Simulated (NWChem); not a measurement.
# DMAc (C4H9NO); SMILES CC(=O)N(C)C

```xyz
15

C     -1.1192    -1.5029    -0.1073
N      0.0185    -0.5990    -0.0336
C      1.3217    -1.2370    -0.0175
C     -0.2081     0.7595     0.0138
C      1.0087     1.6767     0.0903
O     -1.3416     1.2287    -0.0040
H     -1.1290    -2.1825     0.7557
H     -2.0300    -0.9058    -0.1123
H     -1.0717    -2.1099    -1.0218
H      2.1226    -0.5013     0.0392
H      1.4712    -1.8374    -0.9264
H      1.4132    -1.9108     0.8464
H      0.6357     2.7009     0.1194
H      1.6075     1.4928     0.9896
H      1.6651     1.5640    -0.7801
```
Atoms are numbered in this order, from 1.

Program: NWChem. All runs use the structure optimised with B3LYP/6-31G* (spherical d). Level: PBE0/def2-SVP with COSMO at NWChem's default radii, gas-phase geometry; rows give the dielectric constant.

For dielectric constant 78.4:

| Property | Result |
|---|---|
| electrostatic solvation energy (kcal/mol) | -7.5 |
| dipole in solution (D) | 5.16 |

Estimate the same quantities for dielectric constant 7.6.


| Property | Value |
|---|---|
| electrostatic solvation energy (kcal/mol) | -6.4 |
| dipole in solution (D) | 4.94 |
